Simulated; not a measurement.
# Ti3Cd: one candidate structure

Where does Ti3Cd go from the start given, TiAl3 (D0_22) type (I4/mmm, No. 139)?

Computed with an electronic-structure code (DFT PBE, scalar-relativistic, plane waves, PAW, unless a step's input says otherwise).


### Step 1. The system as given

It takes space group I4/mmm (No. 139, tetragonal). The conventional cell has a = 4.005 Å, b = 4.005 Å, c = 8.946 Å, α = 90.00°, β = 90.00°, γ = 90.00°. Around Ti (site symmetry 4/mmm) lie 4 Cd at 2.83 Å and 8 Ti at 3.00 Å. Around Ti (site symmetry -4m2) lie 8 Ti at 2.83 to 3.00 Å and 4 Cd at 3.00 Å. Cd (site symmetry 4/mmm) has 12 Ti at 2.83 to 3.00 Å as nearest neighbours.

Coordinates:

```
CELL_PARAMETERS angstrom
-2.00250 2.00250 4.47313
2.00250 -2.00250 4.47313
2.00250 2.00250 -4.47313
ATOMIC_POSITIONS crystal
Ti 0.50000 0.50000 0.00000
Ti 0.25000 0.75000 0.50000
Ti 0.75000 0.25000 0.50000
Cd 0.00000 0.00000 0.00000
```

### Step 2. Quick check of gap, pressure and forces

input.yaml

```yaml
crystal:
  lattice:
    - [-2.0025044539, 2.0025044539, 4.4731268322]
    - [2.0025044539, -2.0025044539, 4.4731268322]
    - [2.0025044539, 2.0025044539, -4.4731268322]
  atoms:
    - { symbol: Ti, position: [0.5, 0.5, 0.0] }
    - { symbol: Ti, position: [0.25, 0.75, 0.5] }
    - { symbol: Ti, position: [0.75, 0.25, 0.5] }
    - { symbol: Cd, position: [0.0, 0.0, 0.0] }
basis:
  ecutwfc: 420
kpoints:
  mp_grid: { grid: [6, 6, 6] }
hamiltonian:
  xc: pbe
scf:
  occupations: { method: gaussian, width: 0.1 }
  lower_state_search: "off"
output:
  forces: true
  stress: true
  eigenvalues: true
```

Run with:

```
$ dft run input.yaml --threads 1 --pin off --max-ram 2560MiB --backend cpu --events-out ev --progress --plain --runs-dir out
```

What it wrote, shortened:

```text
Warning: RAYON_NUM_THREADS=1 ignored (pool sized by the plan → 1); use --threads N
[...]
Pseudopotentials: kind: paw
Pseudopotential: Ti, paw, valence charge 12, recommended cutoff 420 eV (normal), Ti.paw
Pseudopotential: Cd, paw, valence charge 20, recommended cutoff 420 eV (normal), Cd.paw
Functional definition: PBE
[...]
Crystal: 4 atoms, lattice volume = 71.749 Å³
Basis set: ecut = 420 eV, 1371 PW (Γ), exchange–correlation on 72×72×72 points (8 copies of the dense FFT grid, shifted against one another)
Bands: 34, of which v1, the nominal top of the filled ones, is band 28 counted from 1 (27 counted from 0)
Symmetry: 16 space group operations
Space group: I4/mmm (ITA 139), of the structure as read, at distance tolerance 4.2e-5 Å
k-points: 30 of 216
[...]
SCF iter   1: F=—  HF=-15753.293299 eV  |F-HF|=—  |Δ(HF+E_count)|=         —  Δρ=4.20e-3  dr2=1.74e-2  ethr=1.77e-3  ⟨swp⟩=3.6  Hψ=3133  notcnv=0
[...]
SCF iter   6: F=-15753.293657 eV  HF=-15753.293657 eV  |F-HF|=1.56e-8  |Δ(HF+E_count)|=   1.90e-8  Δρ=9.79e-6  dr2=3.81e-8  ethr=1.79e-10  ⟨swp⟩=6.8  Hψ=3790  notcnv=0
[...]
SCF converged after 6 iterations
Free energy (F): -15753.293657 eV
[...]
E sigma→0 (E₀):  -15753.280884 eV
Entropy (-TS):   -0.025547 eV (-6.387 meV/atom)
Fermi energy:    13.908746 eV
[...]
--- Forces (eV/Å), atoms counted from 1 ---
  atom   1  Ti    -0.00000000     0.00000000     0.00000000
  atom   2  Ti     0.00000000    -0.00000000     0.00000000
  atom   3  Ti     0.00000000     0.00000000     0.00000000
  atom   4  Cd    -0.00000000     0.00000000     0.00000000
[...]
--- Stress (GPa, compression-positive) ---
        1.833217       0.000000       0.000000
        0.000000       1.833217       0.000000
        0.000000       0.000000      -3.860210
  P = ⅓ Tr σ = -0.0646 GPa (-0.646 kbar)
--- Band table (eV; the first three rows and the last of 30) ---
[...]
```

Wall time 4 s (1 thread of Arm Neoverse V1, shared host); peak memory 0.38 GiB.

Read-out: pressure -0.1 GPa, largest force 0.00 eV/Å, gap on this mesh none (metal). By this gap the next run takes a mesh of 16×16×16.

### Step 3. The relaxation

input.yaml, as its differences from that of step 2:

```diff
@@ -13,3 +13,3 @@
 kpoints:
-  mp_grid: { grid: [6, 6, 6] }
+  mp_grid: { grid: [16, 16, 16] }
 hamiltonian:
@@ -18,3 +18,2 @@
   occupations: { method: gaussian, width: 0.1 }
-  lower_state_search: "off"
 output:
@@ -23 +22,6 @@
   eigenvalues: true
+relax:
+  adjacent_minimum: "off"
+  f_tol: 0.01
+  max_steps: 80
+  cell: { stress_tol: 0.05 }
```

Run with:

```
$ dft run input.yaml --threads 1 --pin off --max-ram 2560MiB --backend cpu --events-out ev --progress --plain --runs-dir out
```

What it wrote:

```text
Warning: RAYON_NUM_THREADS=1 ignored (pool sized by the plan → 1); use --threads N
Engine: dft, aarch64-unknown-linux-gnu
[... 4 set-up lines as earlier in the session ...]
  parameter kappa = 0.804
  parameter beta = 0.06672455060314922
  exchange = pbe_x(kappa = kappa, mu = beta*pi^2/3)
  correlation = pbe_c(beta = beta)
Crystal: 4 atoms, lattice volume = 71.749 Å³
Basis set: ecut = 420 eV, 1371 PW (Γ), exchange–correlation on 72×72×72 points (8 copies of the dense FFT grid, shifted against one another)
Bands: 34, of which v1, the nominal top of the filled ones, is band 28 counted from 1 (27 counted from 0)
[... 2 set-up lines as earlier in the session ...]
k-points: 349 of 4096
Non-local potential: Ti, projectors of the file, l = 0: 3, l = 1: 2, l = 2: 3, l = 3: 1
Non-local potential: Cd, projectors of the file, l = 0: 3, l = 1: 2, l = 2: 2, l = 3: 1
PAW form: soft (Blöchl's): semilocal exchange-correlation on the pseudo side does not see the compensation charge
PAW one-centre angular grid: Ti, 590 points (default); XC on 64 Gauss nodes
PAW one-centre angular grid: Cd, 590 points (default); XC on 64 Gauss nodes
Initial density: superposition of atomic densities (neutral atoms: chi_scale 0, normalization atom), corrected by the library's trained network
Initial wavefunctions: pseudopotential atomic-orbital guess
Functional: x = pbe(κ = 0.804, μ = 0.2195149727645171), c = pbe(β = 0.06672455060314922)
SCF iter   1: F=—  HF=-15753.298905 eV  |F-HF|=—  |Δ(HF+E_count)|=         —  Δρ=4.05e-3  dr2=1.47e-2  ethr=1.77e-3  ⟨swp⟩=3.4  Hψ=36462  notcnv=0
preconditioner: auto → Kerker (q_TF=auto, 2.618 Å⁻¹)  [metal: Δε(μ)=0.004 eV  Ē_g=5.711 eV  σ=0.100 eV  W_gap=0.02  n_scr=14 (ndim 8)  ℏωp=21.5 eV  f_vac=0.000  D(μ)=4.69/eV (n_scr^D=44)]
SCF iter   2: F=—  HF=-15753.299562 eV  |F-HF|=—  |Δ(HF+E_count)|=   6.57e-4  Δρ=2.21e-3  dr2=4.01e-3  ethr=2.62e-5  ⟨swp⟩=1.8  Hψ=15385  notcnv=0
SCF iter   3: F=—  HF=-15753.299547 eV  |F-HF|=—  |Δ(HF+E_count)|=   1.54e-5  Δρ=4.45e-4  dr2=1.39e-4  ethr=7.17e-6  ⟨swp⟩=2.0  Hψ=13456  notcnv=0
SCF iter   4: F=—  HF=-15753.299547 eV  |F-HF|=—  |Δ(HF+E_count)|=   2.45e-8  Δρ=1.59e-4  dr2=1.44e-5  ethr=2.49e-7  ⟨swp⟩=2.0  Hψ=15695  notcnv=0
SCF iter   5: F=—  HF=-15753.299543 eV  |F-HF|=—  |Δ(HF+E_count)|=   3.88e-6  Δρ=3.82e-5  dr2=8.27e-7  ethr=2.57e-8  ⟨swp⟩=2.0  Hψ=20958  notcnv=0
SCF iter   6: F=-15753.299543 eV  HF=-15753.299543 eV  |F-HF|=1.63e-8  |Δ(HF+E_count)|=   1.49e-9  Δρ=9.90e-6  dr2=3.91e-8  ethr=1.79e-10  ⟨swp⟩=6.8  Hψ=43860  notcnv=0
SCF 1 converged in 6 iterations: F = -15753.299543 eV  dr2 = 3.91e-8
relax step   1: F+E_penalty+E_count = -15753.29954282 eV  Δ(F+E_penalty+E_count) = +0.000e0 eV  max|allowed force component| = 1.735e-18 eV/Å  Δτ_max = 0.0000 Å  P = -0.068 GPa  Ω = 71.749 Å³  (6 SCF iters, dr2 threshold 1.00e-7 eV, accepted)
Crystal: 4 atoms, lattice volume = 70.729 Å³
Basis set: ecut = 420 eV, 1363 PW (Γ), exchange–correlation on 72×72×72 points (8 copies of the dense FFT grid, shifted against one another)
Initial density: handed on by an earlier stage of this run
Initial wavefunctions: those handed on with the density
iter 1 solved again at ethr=1.91e-5 eV; its pass at ethr=3.10e-3 eV (dr2=1.07e-2 eV) is discarded
SCF iter   1: F=—  HF=-15753.341485 eV  |F-HF|=—  |Δ(HF+E_count)|=         —  Δρ=4.79e-3  dr2=1.10e-2  ethr=1.91e-5  ⟨swp⟩=2.1  Hψ=65656  notcnv=0
preconditioner: auto → Kerker (q_TF=auto, 2.624 Å⁻¹)  [metal: Δε(μ)=0.004 eV  Ē_g=5.715 eV  σ=0.100 eV  W_gap=0.02  n_scr=14 (ndim 8)  ℏωp=21.6 eV  f_vac=0.000  D(μ)=4.00/eV (n_scr^D=36)]
SCF iter   2: F=—  HF=-15753.340126 eV  |F-HF|=—  |Δ(HF+E_count)|=   1.36e-3  Δρ=2.36e-3  dr2=2.51e-3  ethr=1.91e-5  ⟨swp⟩=1.3  Hψ=11988  notcnv=0
SCF iter   3: F=—  HF=-15753.339917 eV  |F-HF|=—  |Δ(HF+E_count)|=   2.09e-4  Δρ=4.65e-4  dr2=1.49e-4  ethr=4.48e-6  ⟨swp⟩=2.0  Hψ=13869  notcnv=0
SCF iter   4: F=—  HF=-15753.339924 eV  |F-HF|=—  |Δ(HF+E_count)|=   6.89e-6  Δρ=1.45e-4  dr2=8.83e-6  ethr=2.65e-7  ⟨swp⟩=2.0  Hψ=15887  notcnv=0
SCF iter   5: F=—  HF=-15753.339922 eV  |F-HF|=—  |Δ(HF+E_count)|=   1.63e-6  Δρ=2.89e-5  dr2=5.80e-7  ethr=1.58e-8  ⟨swp⟩=2.1  Hψ=20180  notcnv=0
SCF iter   6: F=-15753.339922 eV  HF=-15753.339922 eV  |F-HF|=2.13e-8  |Δ(HF+E_count)|=   4.71e-8  Δρ=6.41e-6  dr2=3.66e-8  ethr=7.14e-10  ⟨swp⟩=5.6  Hψ=43982  notcnv=0
SCF 2 converged in 6 iterations: F = -15753.339922 eV  dr2 = 3.66e-8
relax step   2: F+E_penalty+E_count = -15753.33992221 eV  Δ(F+E_penalty+E_count) = -4.038e-2 eV  max|allowed force component| = 3.990e-17 eV/Å  Δτ_max = 0.0000 Å  P = +1.375 GPa  Ω = 70.729 Å³  energy of the carried Pulay correction = +1.744e-4 eV  (6 SCF iters, dr2 threshold 4.00e-7 eV, accepted)
Crystal: 4 atoms, lattice volume = 72.012 Å³
Basis set: ecut = 420 eV, 1395 PW (Γ), exchange–correlation on 72×72×72 points (8 copies of the dense FFT grid, shifted against one another)
iter 1 solved again at ethr=7.84e-6 eV; its pass at ethr=3.10e-3 eV (dr2=4.39e-3 eV) is discarded
SCF iter   1: F=—  HF=-15753.345692 eV  |F-HF|=—  |Δ(HF+E_count)|=         —  Δρ=1.87e-3  dr2=4.42e-3  ethr=7.84e-6  ⟨swp⟩=1.0  Hψ=62641  notcnv=0
preconditioner: auto → Kerker (q_TF=auto, 2.616 Å⁻¹)  [metal: Δε(μ)=0.003 eV  Ē_g=5.742 eV  σ=0.100 eV  W_gap=0.02  n_scr=14 (ndim 8)  ℏωp=21.4 eV  f_vac=0.000  D(μ)=4.25/eV (n_scr^D=36)]
SCF iter   2: F=—  HF=-15753.344814 eV  |F-HF|=—  |Δ(HF+E_count)|=   8.78e-4  Δρ=8.21e-4  dr2=1.17e-3  ethr=7.84e-6  ⟨swp⟩=2.0  Hψ=13699  notcnv=0
SCF iter   3: F=—  HF=-15753.344494 eV  |F-HF|=—  |Δ(HF+E_count)|=   3.20e-4  Δρ=2.77e-4  dr2=1.33e-4  ethr=2.09e-6  ⟨swp⟩=2.0  Hψ=15239  notcnv=0
SCF iter   4: F=—  HF=-15753.344453 eV  |F-HF|=—  |Δ(HF+E_count)|=   4.07e-5  Δρ=6.92e-5  dr2=2.91e-6  ethr=2.38e-7  ⟨swp⟩=2.0  Hψ=15980  notcnv=0
iter 5 did not close the SCF: its close was put off for the readings that it lacked (scf_convergence_deferred on its scf_iter line)
SCF iter   5: F=-15753.344453 eV  HF=-15753.344453 eV  |F-HF|=5.18e-8  |Δ(HF+E_count)|=   6.52e-7  Δρ=1.21e-5  dr2=1.11e-7  ethr=5.20e-9  ⟨swp⟩=2.0  Hψ=21569  notcnv=0
SCF iter   6: F=-15753.344453 eV  HF=-15753.344453 eV  |F-HF|=2.18e-9  |Δ(HF+E_count)|=   5.78e-9  Δρ=2.68e-6  dr2=4.93e-9  ethr=1.98e-10  ⟨swp⟩=2.2  Hψ=38251  notcnv=0
SCF 3 converged in 6 iterations: F = -15753.344453 eV  dr2 = 4.93e-9
relax step   3: F+E_penalty+E_count = -15753.34445255 eV  Δ(F+E_penalty+E_count) = -4.530e-3 eV  max|allowed force component| = 5.204e-18 eV/Å  Δτ_max = 0.0000 Å  P = -0.538 GPa  Ω = 72.012 Å³  energy of the carried Pulay correction = -6.738e-5 eV  (6 SCF iters, dr2 threshold 4.00e-7 eV, accepted)
Crystal: 4 atoms, lattice volume = 71.648 Å³
Basis set: ecut = 420 eV, 1379 PW (Γ), exchange–correlation on 72×72×72 points (8 copies of the dense FFT grid, shifted against one another)
iter 1 solved again at ethr=6.65e-7 eV; its pass at ethr=3.10e-3 eV (dr2=3.72e-4 eV) is discarded
SCF iter   1: F=—  HF=-15753.345261 eV  |F-HF|=—  |Δ(HF+E_count)|=         —  Δρ=5.31e-4  dr2=3.74e-4  ethr=6.65e-7  ⟨swp⟩=2.0  Hψ=59846  notcnv=0
preconditioner: auto → Kerker (q_TF=auto, 2.619 Å⁻¹)  [metal: Δε(μ)=0.003 eV  Ē_g=5.704 eV  σ=0.100 eV  W_gap=0.02  n_scr=14 (ndim 8)  ℏωp=21.5 eV  f_vac=0.000  D(μ)=4.22/eV (n_scr^D=36)]
SCF iter   2: F=—  HF=-15753.345193 eV  |F-HF|=—  |Δ(HF+E_count)|=   6.79e-5  Δρ=2.23e-4  dr2=9.56e-5  ethr=6.65e-7  ⟨swp⟩=2.0  Hψ=13641  notcnv=0
SCF iter   3: F=—  HF=-15753.345168 eV  |F-HF|=—  |Δ(HF+E_count)|=   2.51e-5  Δρ=7.62e-5  dr2=1.07e-5  ethr=1.71e-7  ⟨swp⟩=2.0  Hψ=15095  notcnv=0
iter 4 did not close the SCF: its close was put off for the readings that it lacked (scf_convergence_deferred on its scf_iter line)
SCF iter   4: F=-15753.345164 eV  HF=-15753.345165 eV  |F-HF|=1.21e-7  |Δ(HF+E_count)|=   3.32e-6  Δρ=1.94e-5  dr2=2.44e-7  ethr=1.91e-8  ⟨swp⟩=2.0  Hψ=15975  notcnv=0
iter 5 did not close the SCF: its close was put off for the readings that it lacked (scf_convergence_deferred on its scf_iter line)
SCF iter   5: F=-15753.345164 eV  HF=-15753.345164 eV  |F-HF|=4.66e-9  |Δ(HF+E_count)|=   6.10e-8  Δρ=3.71e-6  dr2=9.78e-9  ethr=4.35e-10  ⟨swp⟩=2.0  Hψ=17937  notcnv=0
SCF iter   6: F=-15753.345164 eV  HF=-15753.345164 eV  |F-HF|=4.47e-10  |Δ(HF+E_count)|=  3.38e-10  Δρ=1.11e-6  dr2=8.57e-10  ethr=1.75e-11  ⟨swp⟩=1.9  Hψ=29687  notcnv=0
SCF 4 converged in 6 iterations: F = -15753.345164 eV  dr2 = 8.57e-10
relax step   4: F+E_penalty+E_count = -15753.34516448 eV  Δ(F+E_penalty+E_count) = -7.119e-4 eV  max|allowed force component| = 1.908e-17 eV/Å  Δτ_max = 0.0000 Å  P = -0.016 GPa  Ω = 71.648 Å³  energy of the carried Pulay correction = +1.777e-6 eV  (6 SCF iters, dr2 threshold 4.00e-7 eV, accepted)
Initial wavefunctions: pseudopotential atomic-orbital guess (no wavefunctions were taken with the density)
iter 1 solved again at ethr=1.25e-7 eV; its pass at ethr=3.10e-3 eV (dr2=7.02e-5 eV) is discarded
SCF iter   1: F=—  HF=-15753.345071 eV  |F-HF|=—  |Δ(HF+E_count)|=         —  Δρ=1.55e-4  dr2=6.84e-7  ethr=1.25e-7  ⟨swp⟩=3.0  Hψ=64338  notcnv=0
preconditioner: auto → Kerker (q_TF=auto, 2.619 Å⁻¹)  [metal: Δε(μ)=0.003 eV  Ē_g=5.715 eV  σ=0.100 eV  W_gap=0.02  n_scr=14 (ndim 8)  ℏωp=21.5 eV  f_vac=0.000  D(μ)=4.22/eV (n_scr^D=36)]
SCF iter   2: F=—  HF=-15753.345105 eV  |F-HF|=—  |Δ(HF+E_count)|=   3.34e-5  Δρ=7.91e-5  dr2=1.85e-7  ethr=1.22e-9  ⟨swp⟩=2.0  Hψ=12764  notcnv=0
SCF iter   3: F=—  HF=-15753.345115 eV  |F-HF|=—  |Δ(HF+E_count)|=   1.07e-5  Δρ=2.14e-6  dr2=9.02e-10  ethr=3.30e-10  ⟨swp⟩=2.1  Hψ=16227  notcnv=0
SCF iter   4: F=—  HF=-15753.345115 eV  |F-HF|=—  |Δ(HF+E_count)|=   2.08e-9  Δρ=6.40e-7  dr2=7.83e-11  ethr=1.61e-12  ⟨swp⟩=2.0  Hψ=21622  notcnv=0
iter 5 did not close the SCF: its close was put off for the readings that it lacked (scf_convergence_deferred on its scf_iter line)
SCF iter   5: F=-15753.345115 eV  HF=-15753.345115 eV  |F-HF|=0.00e0  |Δ(HF+E_count)|=  2.07e-10  Δρ=1.31e-7  dr2=7.96e-12  ethr=1.00e-12  ⟨swp⟩=1.0  Hψ=11866  notcnv=0
SCF iter   6: F=-15753.345115 eV  HF=-15753.345115 eV  |F-HF|=0.00e0  |Δ(HF+E_count)|=  1.82e-12  Δρ=2.17e-8  dr2=2.18e-13  ethr=1.00e-12  ⟨swp⟩=2.2  Hψ=34724  notcnv=0
SCF 5 converged in 6 iterations: F = -15753.345115 eV  dr2 = 2.18e-13
relax step   5: F+E_penalty+E_count = -15753.34511519 eV  Δ(F+E_penalty+E_count) = +4.928e-5 eV  max|allowed force component| = 6.939e-18 eV/Å  Δτ_max = 0.0000 Å  P = -0.015 GPa  Ω = 71.648 Å³  stress off target by 1.97e-2 GPa  SCF on the basis re-selected at this cell (its energy is not comparable with the rows above)  (6 SCF iters)
basis re-selected at this cell: Δ(F+E_penalty+E_count) = +4.928e-5 eV, ΔP = +0.002 GPa vs the last step (what re-selecting the basis moved, of the pressure what is left beyond the Pulay correction that the steps carried, after the strain that the cell walked since its last selection, with what the two solves' SCF thresholds leave and, on support functions, any second-order correction that the steps lacked; it is no measure of the basis error at this ecutwfc). This SCF's stress stands 1.97e-2 GPa from its target on what of the cell is left free (relax.cell.stress_tol is 5.00e-2 GPa) and its largest allowed force component is 6.94e-18 eV/Å (relax.f_tol is 1.00e-2 eV/Å): within both
SCF converged after 6 iterations
Free energy (F): -15753.345115 eV
Harris-Foulkes:  -15753.345115 eV  (|F-HF|=0.00e0)
Internal energy: -15753.324040 eV  (E = F + TS)
E sigma→0 (E₀):  -15753.334577 eV
Entropy (-TS):   -0.021076 eV (-5.269 meV/atom)
Fermi energy:    13.930872 eV
--- Per-component energies (eV) ---
  E_band       = -844.553792
  E_kinetic    = 1320.678791
  E_local      = -5447.838767  (includes V_loc(G=0)·N_el)
  E_nonlocal   = 55.527829
  E_hartree    = 2431.242861
  E_xc         = -470.384929
  E_vxc        = -589.222268  (∫ρ·V_xc dr)
  E_paw        = -7222.145827  (= ΣΔE_a)
  E_vpaw       = -1046.185464  (= ΣTr[D̂ρ^β])
  E_aug_tail   = 0.000365  (compensation charges beyond the density's cutoff)
  E_ewald      = -6420.404363
  E_smearing   = -0.021076  (= −TS)
  E_closure    = -0.000000  (closes the sum)
  Σ components = -15753.345115   (vs F -15753.345115, Δ=0.00e0)
--- Forces (eV/Å), atoms counted from 1 ---
  atom   1  Ti    -0.00000000    -0.00000000     0.00000000
  atom   2  Ti     0.00000000    -0.00000000     0.00000000
  atom   3  Ti    -0.00000000    -0.00000000     0.00000000
  atom   4  Cd    -0.00000000     0.00000000     0.00000000
  max |Σ_I F_I| component: 2.78e-17 eV/Å
--- Stress (GPa, compression-positive) ---
       -0.019673       0.000000      -0.000000
        0.000000      -0.019673       0.000000
        0.000000      -0.000000      -0.004599
  P = ⅓ Tr σ = -0.0146 GPa (-0.146 kbar)
--- Band table (eV; the first three rows and the last of 349) ---
  k-point 0: bands = ["-88.4778", "-49.5081", "-49.5075", "-49.5075", "-42.7545", "-42.6635", "-42.6168", "-19.1463", "-19.0757", "-19.0757", "-19.0452", "-19.0452", "-18.9292", "-18.7301", "-18.7301", "-18.7300", "5.4495", "5.4883", "5.4975", "5.5867", "5.5867", "6.8816", "12.2365", "12.2434", "13.2693", "13.2693", "13.2710", "14.2919", "14.3893", "14.3893", "15.2466", "15.8592", "15.9050", "15.9818"]
  k-point 1: bands = ["-88.4778", "-49.5081", "-49.5075", "-49.5075", "-42.7529", "-42.6634", "-42.6185", "-19.1465", "-19.0747", "-19.0620", "-19.0529", "-19.0459", "-18.9230", "-18.7450", "-18.7311", "-18.7292", "5.4623", "5.4946", "5.5056", "5.5819", "5.5874", "6.9619", "12.2789", "12.2811", "13.0787", "13.2781", "13.3765", "14.3051", "14.3342", "14.3621", "15.0455", "15.8400", "15.9134", "16.0071"]
  k-point 2: bands = ["-88.4778", "-49.5081", "-49.5076", "-49.5075", "-42.7482", "-42.6632", "-42.6232", "-19.1488", "-19.0716", "-19.0698", "-19.0479", "-19.0231", "-18.9085", "-18.7871", "-18.7344", "-18.7267", "5.4988", "5.5003", "5.5350", "5.5680", "5.5887", "7.2017", "12.3363", "12.4109", "12.7989", "13.2964", "13.4808", "14.1780", "14.2927", "14.3571", "14.6732", "15.7937", "15.9047", "16.0722"]
  k-point 348: bands = ["-88.4778", "-49.5082", "-49.5075", "-49.5075", "-42.7131", "-42.7048", "-42.6170", "-19.1632", "-19.1632", "-19.0174", "-18.9427", "-18.9427", "-18.9236", "-18.8701", "-18.7437", "-18.7437", "5.3747", "5.4800", "5.5164", "5.5426", "5.5426", "8.5354", "9.7536", "12.0294", "13.3447", "13.3703", "13.3703", "13.3788", "14.6807", "15.5512", "15.7883", "15.7883", "16.2353", "16.2353"]
--- Relaxed structure (4 steps of the walk, 4 accepted, 1 SCFs on fresh bases) ---
  F+E_penalty+E_count = -15753.34511519 eV   max|allowed force component| = 6.939e-18 eV/Å   (the final SCF, on the basis selected at the relaxed cell)
  cell:  # Å, volume = 71.6482 Å³
    - [-2.0400256865469224, 2.0400256865469224, 4.304016612540231]
    - [2.0400256865469224, -2.0400256865469224, 4.304016612540231]
    - [2.0400256865469224, 2.0400256865469224, -4.304016612540231]
  atoms:
    - { symbol: Ti, position: [0.49999999999999994, 0.49999999999999994, -6.310147016050481e-35] }
    - { symbol: Ti, position: [0.25, 0.7499999999999998, 0.4999999999999999] }
    - { symbol: Ti, position: [0.7499999999999998, 0.25, 0.4999999999999999] }
    - { symbol: Cd, position: [-6.727431729506808e-36, -6.834022206413873e-35, -6.161279033463192e-35] }
```

It took 4.1 min on 1 thread of Arm Neoverse V1, shared host; peak memory 0.86 GiB.

Relaxation path:

| step | E - E(step 1) (eV/cell) | largest force component (eV/Å) | pressure (GPa) | volume (Å³) |
| --- | --- | --- | --- | --- |
| 1 | 0.0000 | 0.0000 | -0.07 | 71.75 |
| 2 | -0.0404 | 0.0000 | 1.37 | 70.73 |
| 3 | -0.0449 | 0.0000 | -0.54 | 72.01 |
| 4 | -0.0456 | 0.0000 | -0.02 | 71.65 |
| 5 | -0.0456 | 0.0000 | -0.01 | 71.65 |

Step 1 is the start. Step 5 repeats the geometry before it on a plane-wave basis chosen anew for that cell, so its energy need not be comparable with the rows above.

Lengths and angles in the start's conventional setting:

|  | before | after | change |
| --- | --- | --- | --- |
| a (Å) | 4.005 | 4.080 | +1.9 % |
| b (Å) | 4.005 | 4.080 | +1.9 % |
| c (Å) | 8.946 | 8.608 | -3.8 % |
| volume (Å³/atom) | 17.94 | 17.91 | -0.1 % |
| shortest distance (Å) | 2.832 | 2.885 | +1.9 % |
| space group (0.01 Å) | I4/mmm | I4/mmm | same |

The run keeps the 16 symmetry operations of the start, so it could not have lowered the symmetry.

### Step 4. Results

Formation energies count from the elements, computed with the same settings in runs not shown here.

| quantity | value |
| --- | --- |
| cell (conventional) | a = 4.080 Å, b = 4.080 Å, c = 8.608 Å, α = 90.00°, β = 90.00°, γ = 90.00° |
| space group | I4/mmm (No. 139) |
| volume | 17.91 Å³/atom |
| gap on the mesh | none (metal) |
| formation energy from the elements | +0.030 eV/atom |

**Reading.** The space group stayed I4/mmm, and from the first guess the volume went from 17.94 to 17.91 Å³/atom. The formation energy of +0.03 eV/atom is positive, so the elements lie lower than this structure; another structure of the compound can lie lower.
